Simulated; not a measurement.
# BCl2H4NSi: the cost of one run

Program: an electronic-structure code, driven from Python. Level of theory: PBE0/cc-pVDZ. These are calculated values, not measurements.

### 1 Starting point

Bond lengths: N1–Si2 1.734 Å, Si2–B3 1.938 Å, B3–Cl4 1.802 Å, B3–Cl5 1.865 Å, N1–H6 1.049 Å, N1–H7 1.075 Å, Si2–H8 1.426 Å, Si2–H9 1.502 Å. Angles: N1–Si2–B3 109.6°, N1–Si2–H8 111.1°, N1–Si2–H9 106.9°, B3–Si2–H8 108.4°, B3–Si2–H9 111.2°, H8–Si2–H9 109.8°, Si2–N1–H6 111.9°, Si2–N1–H7 108.0°, H6–N1–H7 102.4°, Si2–B3–Cl4 123.0°, Si2–B3–Cl5 119.7°, Cl4–B3–Cl5 117.3°.

No structure file is read: the coordinates are typed or built in the script.

### 2 The code

freq_bcl2h4nsi.py

```python
"""Harmonic frequencies of BCl2H4NSi at its relaxed geometry."""

import itertools
import warnings

import dft as az
from ase.data import atomic_numbers, covalent_radii
import numpy as np

warnings.simplefilter("ignore", az.DeckWarning)

system = (
    az.Crystal.molecule()
    .atom("N", (-0.8479, 1.0585, 0.9466))
    .atom("Si", (-0.2108, -0.5168, 0.6004))
    .atom("B", (0.7326, -0.4772, -1.0916))
    .atom("Cl", (0.3229, -1.5658, -2.4681))
    .atom("Cl", (2.1943, 0.6601, -1.3082))
    .atom("H", (-0.0982, 1.7926, 0.9474))
    .atom("H", (-1.4639, 1.3573, 0.1175))
    .atom("H", (-1.2553, -1.4836, 0.5096))
    .atom("H", (0.7147, -0.8714, 1.7292))
)

model = (
    system.calculation()
    .basis(gaussian="cc-pVDZ")
    .functional("pbe0")
)
symbols = [site.symbol for site in system.cartesian_sites]
start = np.array([site.position_ang for site in system.cartesian_sites], dtype=float)
summary = model.relax(force_tolerance=0.003, max_steps=100).run().report
end = np.array(summary["positions_ang"])

# pairs closer than 1.2 times the sum of covalent radii, before or after
radius = [covalent_radii[atomic_numbers[s]] for s in symbols]
span = lambda where, i, j: np.linalg.norm(where[i] - where[j])
bonded = [(i, j) for i, j in itertools.combinations(range(len(symbols)), 2) if min(span(start, i, j), span(end, i, j)) < 1.2 * (radius[i] + radius[j])]
print("pair        before    after (A)")
for i, j in bonded:
    print(f"{symbols[i]}{i}-{symbols[j]}{j}".ljust(10), f"{span(start, i, j):8.4f} {span(end, i, j):8.4f}")

# frequencies need a stationary point, so they are taken at the relaxed geometry
minimum = az.Crystal.molecule()
for symbol, place in zip(symbols, end):
    minimum = minimum.atom(symbol, place.tolist())
vibrating = minimum.calculation()
vibrating = vibrating.basis(gaussian="cc-pVDZ")
vibrating = vibrating.functional("pbe0").phonons(temperatures=(298.15, 498.15, 100))
vib = vibrating.run().report["vibrations"]
sums = vib["harmonic_sums"]
modes = [m["omega_inv_cm"] for m in sums["modes_at_gamma"] if m["rigid_motion"] == "no"]
print("frequencies (1/cm):", " ".join(f"{w:.0f}" for w in modes))
print("imaginary modes:", sum(w < 0 for w in modes), " zero-point energy:", round(sums["zero_point_energy_ev"], 4), "eV")
print("T (K)   F_vib (eV)   S_vib (meV/K)   C_vib (meV/K)")
for row in zip(sums["temperatures_k"], sums["vibrational_free_energy_ev"], vib["entropy_ev_per_k"], vib["heat_capacity_ev_per_k"]):
    print(f"{row[0]:6.1f} {row[1]:11.4f} {1000 * row[2]:13.4f} {1000 * row[3]:15.4f}")
```

### 3 The input behind the calls

The engine receives this input (first run):

```yaml
crystal:
  periodic: [false, false, false]
  atoms:
    - { symbol: "N", position_ang: [-0.8479, 1.0585, 0.9466] }
    - { symbol: Si, position_ang: [-0.2108, -0.5168, 0.6004] }
    - { symbol: B, position_ang: [0.7326, -0.4772, -1.0916] }
    - { symbol: Cl, position_ang: [0.3229, -1.5658, -2.4681] }
    - { symbol: Cl, position_ang: [2.1943, 0.6601, -1.3082] }
    - { symbol: H, position_ang: [-0.0982, 1.7926, 0.9474] }
    - { symbol: H, position_ang: [-1.4639, 1.3573, 0.1175] }
    - { symbol: H, position_ang: [-1.2553, -1.4836, 0.5096] }
    - { symbol: H, position_ang: [0.7147, -0.8714, 1.7292] }
basis:
  gaussian:
    orbitals: cc-pVDZ
hamiltonian:
  xc: pbe0
relax:
  f_tol: 0.003
  max_steps: 100
```

### 4 The run

Run with:

```bash
$ python freq_bcl2h4nsi.py
```

Q: Estimate wall time and peak memory on 1 thread of Arm Neoverse V1, shared host.

About 6.6 min, with a peak of 0.3 GiB.
